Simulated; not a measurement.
# Ac: a line through an energy map

Aim: follow the energy of Ac (Fm-3m, No. 225; 1 atom in the cell) along one coordinate, volume per atom, with the other held at c/a of the conventional cell = 0.734.

Program: an electronic-structure code. Level of theory: DFT PBE, scalar-relativistic, plane waves, PAW. These are calculated values, not measurements.

28 further runs of the same task are left out: 28 set aside as unsound or not needed.

## (1) Starting point

The structure is cubic, space group Fm-3m (No. 225). Conventional cell: a = 5.667 Å, b = 5.667 Å, c = 5.667 Å, α = 90.00°, β = 90.00°, γ = 90.00°. Ac (site symmetry m-3m) is surrounded by 12 Ac at 4.01 Å.

Coordinates:

```xyz
1
Lattice="0.0000 2.8337 2.8337 2.8337 0.0000 2.8337 2.8337 2.8337 0.0000" Properties=species:S:1:pos:R:3 pbc="T T T"
Ac    0.0000    0.0000    0.0000
```

It is the result of an earlier relaxation at this level (volume 45.51 Å³/atom; gap on the mesh: none (metal)).

## (2) What is varied

The energy is mapped over volume and the cell's shape.

The axes are (1) volume per atom: 7 values from 41.87 to 49.15 Å³; (2) c/a of the conventional cell: 9 values from 0.629 to 1.167.

Nothing else is relaxed (symmetry fixes all fractional coordinates). Energies count from the relaxed crystal. Points are written as (first, second).

## (3) Grid point (41.87 Å³, 0.734)

input.yaml

```yaml
crystal:
  lattice:
    - [0.0, 3.0548468294, 2.2431740268]
    - [3.0548468294, 0.0, 2.2431740268]
    - [3.0548468294, 3.0548468294, 0.0]
  atoms:
    - { symbol: Ac, position: [0.0, 0.0, 0.0] }
basis:
  ecutwfc: 600
  ecutrho_ratio: 5
kpoints:
  mp_grid: { grid: [16, 16, 16] }
hamiltonian:
  xc: pbe
scf:
  occupations: { method: gaussian, width: 0.15 }
output:
  forces: true
  stress: true
  eigenvalues: true
```

On the command line:

```sh
$ dft run input.yaml --threads 2 --pin off --max-ram 5120MiB --backend cpu --events-out ev --progress --plain --runs-dir out
```

What it wrote, cut to the lines that bear on the results:

```text
Warning: RAYON_NUM_THREADS=2 ignored (pool sized by the plan → 2); use --threads N
[...]
Pseudopotentials: kind: paw
Pseudopotential: Ac, paw, valence charge 21, recommended cutoff 590 eV (normal), Ac.paw
Functional definition: PBE
[...]
Crystal: 1 atoms, lattice volume = 41.867 Å³
Basis set: ecut = 600 eV, 1441 PW (Γ), exchange–correlation on 72×72×80 points (8 copies of the dense FFT grid, shifted against one another)
Bands: 15, of which v1, the nominal top of the filled ones, is band 11 counted from 1 (10 counted from 0)
Symmetry: 16 space group operations
Space group: I4/mmm (ITA 139), of the structure as read, at distance tolerance 3.5e-5 Å
k-points: 349 of 4096
[...]
SCF iter   1: F=—  HF=-16034.469265 eV  |F-HF|=—  |Δ(HF+E_count)|=         —  Δρ=9.73e-3  dr2=6.47e-2  ethr=3.10e-3  ⟨swp⟩=7.6  Hψ=34729  notcnv=0
[...]
SCF iter   6: F=-16034.443694 eV  HF=-16034.443694 eV  |F-HF|=9.85e-9  |Δ(HF+E_count)|=   8.68e-9  Δρ=6.77e-6  dr2=1.12e-8  ethr=4.76e-10  ⟨swp⟩=9.2  Hψ=33355  notcnv=0
[...]
SCF converged after 6 iterations
Free energy (F): -16034.443694 eV
[...]
E sigma→0 (E₀):  -16034.426677 eV
Entropy (-TS):   -0.034035 eV (-34.035 meV/atom)
Fermi energy:    13.734098 eV
[...]
--- Forces (eV/Å), atoms counted from 1 ---
  atom   1  Ac     0.00000000     0.00000000     0.00000000
[...]
--- Stress (GPa, compression-positive) ---
        2.105840       0.000000       0.000000
        0.000000       2.105840       0.000000
        0.000000      -0.000000       3.895206
  P = ⅓ Tr σ = 2.7023 GPa (27.023 kbar)
--- Band table (eV; the first three rows and the last of 349) ---
  k-point 0: bands = ["-60.9039", "-60.9001", "-60.9001", "-60.8946", "-60.8932", "-21.7665", "-0.7621", "-0.7621", "-0.7614", "9.4634", "15.2312", "15.2312", "15.6060", "16.7787", "16.9826"]
[...]
```

It took 7.9 s on 2 threads of Arm Neoverse V2, shared host; peak memory 0.62 GiB.

On the map this point reads 150 meV/atom.

## (4) A run with other settings

input.yaml, as its differences from that of step 3:

```diff
@@ -8,3 +8,3 @@
 basis:
-  ecutwfc: 600
+  ecutwfc: "400 K"
   ecutrho_ratio: 5
@@ -16,5 +16,6 @@
   occupations: { method: gaussian, width: 0.15 }
+  max_iter: 60
 output:
   forces: true
+  eigenvalues: true
   stress: true
-  eigenvalues: true
```

On the command line:

```sh
$ dft run input.yaml --threads 2 --pin off --max-ram 5120MiB --backend cpu --events-out ev --progress --plain --runs-dir out
```

What it wrote:

```text
Error: inconsistent input (basis.ecutwfc, kpoints): the smallest per-k basis holds n_pw = 0 plane waves (k-point 1, counted from 0 among those solved) but the deck needs at least 12 band(s) per channel, and no run solves more bands than the smallest per-k basis has plane waves; raise basis.ecutwfc until the smallest per-k basis, which caps the automatic band count, holds at least 12 plane waves
```

Wall time 0.04 s (2 threads of Arm Neoverse V2, shared host); peak memory 0.061 GiB.

## (5) What went wrong

Nothing was computed: the input was turned down at the start. Its message: «inconsistent input (basis.ecutwfc, kpoints): the smallest per-k basis holds n_pw = 0 plane waves (k-point 1, counted from 0 among those solved) but the deck needs at least 12 band(s) per channel ...»

The suspect setting: basis.ecutwfc is 400 K. The unit is at fault. At this value the smallest basis holds 0 plane waves, fewer than the 12 bands to be solved.

Remedy: set basis.ecutwfc to 600.

## (6) Grid point (43.08 Å³, 0.734)

input.yaml

```yaml
crystal:
  lattice:
    - [0.0, 3.0840926566, 2.2646492377]
    - [3.0840926566, 0.0, 2.2646492377]
    - [3.0840926566, 3.0840926566, 0.0]
  atoms:
    - { symbol: Ac, position: [0.0, 0.0, 0.0] }
basis:
  ecutwfc: 600
  ecutrho_ratio: 5
kpoints:
  mp_grid: { grid: [16, 16, 16] }
hamiltonian:
  xc: pbe
scf:
  occupations: { method: gaussian, width: 0.15 }
output:
  forces: true
  stress: true
  eigenvalues: true
  write_density: true
  write_potential: true
  elf: true
  volumetric_format: npy
```

On the command line:

```sh
$ dft run input.yaml --threads 2 --pin off --max-ram 5120MiB --backend cpu --events-out ev --progress --plain --runs-dir out
```

What it wrote, cut to the lines that bear on the results:

```text
[...]
SCF converged after 6 iterations
Free energy (F): -16034.460696 eV
[...]
E sigma→0 (E₀):  -16034.443449 eV
Entropy (-TS):   -0.034494 eV (-34.494 meV/atom)
Fermi energy:    13.310734 eV
[...]
--- Forces (eV/Å), atoms counted from 1 ---
  atom   1  Ac     0.00000000     0.00000000     0.00000000
[...]
--- Stress (GPa, compression-positive) ---
        1.227305       0.000000       0.000000
        0.000000       1.227305       0.000000
        0.000000       0.000000       2.948986
  P = ⅓ Tr σ = 1.8012 GPa (18.012 kbar)
--- Band table (eV; the first three rows and the last of 349) ---
  k-point 0: bands = ["-61.3985", "-61.3947", "-61.3947", "-61.3894", "-61.3881", "-22.2367", "-1.2822", "-1.2822", "-1.2813", "9.0539", "14.7772", "14.7772", "15.1408", "16.3691", "16.5668"]
[...]
```

It took 12 s on 2 threads of Arm Neoverse V2, shared host; peak memory 0.64 GiB.

Axes a, b and c in the maps are those of this run's conventional cell (a, b, c = 4.362, 4.362, 4.529 Å).

Density in a lattice plane of the grid's cell (edges 4.36 and 4.53 Å, at 0.000 of the third edge), which holds Ac.

Ten even steps from ' ' (0.07 e/Å³) to '@' (46.94 e/Å³):
```
::..::..                                  ..::..
::....                                      ....
                                                
                                                
                                                
                                                
                                                
                                                
                                                
                                                
                                                
                                                
                                                
                                                
                                                
                                                
                                                
::....                                      ....
::..::..                                  ..::..
@@::::..                                  ..::::
```
Columns run along the first of these edges and rows up along the second, over one cell in 24 and 20 even steps from the bottom left corner. Atoms in the plane (fractional): Ac at (0.00, 0.00).

ELF in the same plane.

Values, 12 rows by 12 columns:
```
0.05 0.31 0.66 0.56 0.25 0.26 0.37 0.26 0.25 0.56 0.66 0.31
0.64 0.68 0.65 0.39 0.21 0.32 0.44 0.32 0.21 0.39 0.65 0.68
0.60 0.54 0.35 0.20 0.24 0.40 0.49 0.40 0.24 0.20 0.35 0.54
0.23 0.21 0.19 0.23 0.34 0.42 0.44 0.42 0.34 0.23 0.19 0.21
0.28 0.29 0.33 0.37 0.39 0.38 0.37 0.38 0.39 0.37 0.33 0.29
0.42 0.43 0.44 0.44 0.40 0.36 0.34 0.36 0.40 0.44 0.44 0.43
0.28 0.29 0.33 0.37 0.39 0.38 0.37 0.38 0.39 0.37 0.33 0.29
0.23 0.21 0.19 0.23 0.34 0.42 0.44 0.42 0.34 0.23 0.19 0.21
0.60 0.54 0.35 0.20 0.24 0.40 0.49 0.40 0.24 0.20 0.35 0.54
0.64 0.68 0.65 0.39 0.21 0.32 0.44 0.32 0.21 0.39 0.65 0.68
0.05 0.31 0.66 0.56 0.25 0.26 0.37 0.26 0.25 0.56 0.66 0.31
0.00 0.06 0.59 0.61 0.28 0.24 0.34 0.24 0.28 0.61 0.59 0.06
```
Columns run along the first of these edges and rows up along the second, over one cell in 12 and 12 even steps from the bottom left corner. Atoms in the plane (fractional): Ac at (0.00, 0.00).

Both are smooth fields of the valence electrons: close to the nuclei they are not physical.

Outside the cores ELF peaks at 0.49 between the atoms, 2.5 Å from Ac.

That is 133 meV/atom from the zero.

## (7) Changing settings: chi_scale 0.0, accuracy low, ecutwfc left out

input.yaml, as its differences from that of step 6:

```diff
@@ -8,3 +8,2 @@
 basis:
-  ecutwfc: 600
   ecutrho_ratio: 5
@@ -16,9 +15,7 @@
   occupations: { method: gaussian, width: 0.15 }
+  initial_density: { chi_scale: 0.0 }
 output:
   forces: true
+  eigenvalues: true
   stress: true
-  eigenvalues: true
-  write_density: true
-  write_potential: true
-  elf: true
-  volumetric_format: npy
+accuracy: low
```

On the command line:

```sh
$ dft run input.yaml --threads 2 --pin off --max-ram 5120MiB --backend cpu --events-out ev --progress --plain --runs-dir out
```

What it wrote, cut to the lines that bear on the results:

```text
Warning: RAYON_NUM_THREADS=2 ignored (pool sized by the plan → 2); use --threads N
[...]
Pseudopotentials: kind: paw
Pseudopotential: Ac, paw, valence charge 21, recommended cutoff 590 eV (normal), Ac.paw
Functional definition: PBE
[...]
Crystal: 1 atoms, lattice volume = 43.081 Å³
Basis set: ecut = 590 eV, 1441 PW (Γ), exchange–correlation on 72×72×80 points (8 copies of the dense FFT grid, shifted against one another)
Bands: 15, of which v1, the nominal top of the filled ones, is band 11 counted from 1 (10 counted from 0)
Symmetry: 16 space group operations
Space group: I4/mmm (ITA 139), of the structure as read, at distance tolerance 3.5e-5 Å
k-points: 349 of 4096
[...]
SCF iter   1: F=—  HF=-16034.483841 eV  |F-HF|=—  |Δ(HF+E_count)|=         —  Δρ=9.28e-3  dr2=6.16e-2  ethr=3.10e-3  ⟨swp⟩=7.5  Hψ=34645  notcnv=0
[...]
SCF iter   6: F=-16034.460665 eV  HF=-16034.460665 eV  |F-HF|=9.04e-9  |Δ(HF+E_count)|=  2.22e-10  Δρ=6.37e-6  dr2=1.04e-8  ethr=4.76e-10  ⟨swp⟩=9.2  Hψ=33276  notcnv=0
[...]
SCF converged after 6 iterations
Free energy (F): -16034.460665 eV
[...]
E sigma→0 (E₀):  -16034.443418 eV
Entropy (-TS):   -0.034494 eV (-34.494 meV/atom)
Fermi energy:    13.310737 eV
[...]
--- Forces (eV/Å), atoms counted from 1 ---
  atom   1  Ac     0.00000000     0.00000000     0.00000000
[...]
--- Stress (GPa, compression-positive) ---
        1.227319       0.000000       0.000000
        0.000000       1.227319       0.000000
        0.000000       0.000000       2.948996
  P = ⅓ Tr σ = 1.8012 GPa (18.012 kbar)
--- Band table (eV; the first three rows and the last of 349) ---
  k-point 0: bands = ["-61.3984", "-61.3946", "-61.3946", "-61.3894", "-61.3880", "-22.2367", "-1.2822", "-1.2822", "-1.2813", "9.0540", "14.7772", "14.7772", "15.1408", "16.3691", "16.5668"]
[...]
```

Run time: 8.1 s. Hardware: 2 threads of Arm Neoverse V2, shared host; peak memory 0.6 GiB.

```tsv
run	ending	energy change	pressure (GPa)	gap (eV)	force (eV/Å)	cycles	time
step 6	converged	0	1.8	0.00	0.00	6	12 s
variant	converged	0.0 meV/atom	1.8	0.00	0.00	6	8.1 s
```

Changing the start, accuracy level and cutoff leaves the energy as it was (0.0 meV/atom).

## (8) Point (44.29 Å³, 0.734)

input.yaml

```yaml
crystal:
  lattice:
    - [0.0, 3.1127706709, 2.2857075037]
    - [3.1127706709, 0.0, 2.2857075037]
    - [3.1127706709, 3.1127706709, 0.0]
  atoms:
    - { symbol: Ac, position: [0.0, 0.0, 0.0] }
basis:
  ecutwfc: 600
  ecutrho_ratio: 5
kpoints:
  mp_grid: { grid: [16, 16, 16] }
hamiltonian:
  xc: pbe
scf:
  occupations: { method: gaussian, width: 0.15 }
output:
  forces: true
  stress: true
  eigenvalues: true
```

On the command line:

```sh
$ dft run input.yaml --threads 2 --pin off --max-ram 5120MiB --backend cpu --events-out ev --progress --plain --runs-dir out
```

What it wrote, cut to the lines that bear on the results:

```text
[...]
SCF converged after 6 iterations
Free energy (F): -16034.471213 eV
[...]
E sigma→0 (E₀):  -16034.453854 eV
Entropy (-TS):   -0.034717 eV (-34.717 meV/atom)
Fermi energy:    12.909910 eV
[...]
--- Forces (eV/Å), atoms counted from 1 ---
  atom   1  Ac     0.00000000     0.00000000    -0.00000000
[...]
--- Stress (GPa, compression-positive) ---
        0.440206       0.000000       0.000000
        0.000000       0.440206       0.000000
        0.000000       0.000000       2.092955
  P = ⅓ Tr σ = 0.9911 GPa (9.911 kbar)
--- Band table (eV; the first three rows and the last of 349) ---
  k-point 0: bands = ["-61.8696", "-61.8658", "-61.8658", "-61.8607", "-61.8594", "-22.6860", "-1.7757", "-1.7757", "-1.7746", "8.6701", "14.3466", "14.3466", "14.6997", "15.9789", "16.1706"]
[...]
```

Wall time 8.6 s (2 threads of Arm Neoverse V2, shared host); peak memory 0.64 GiB.

That is 122 meV/atom from the zero.

(Continued in part 2 of 2.)
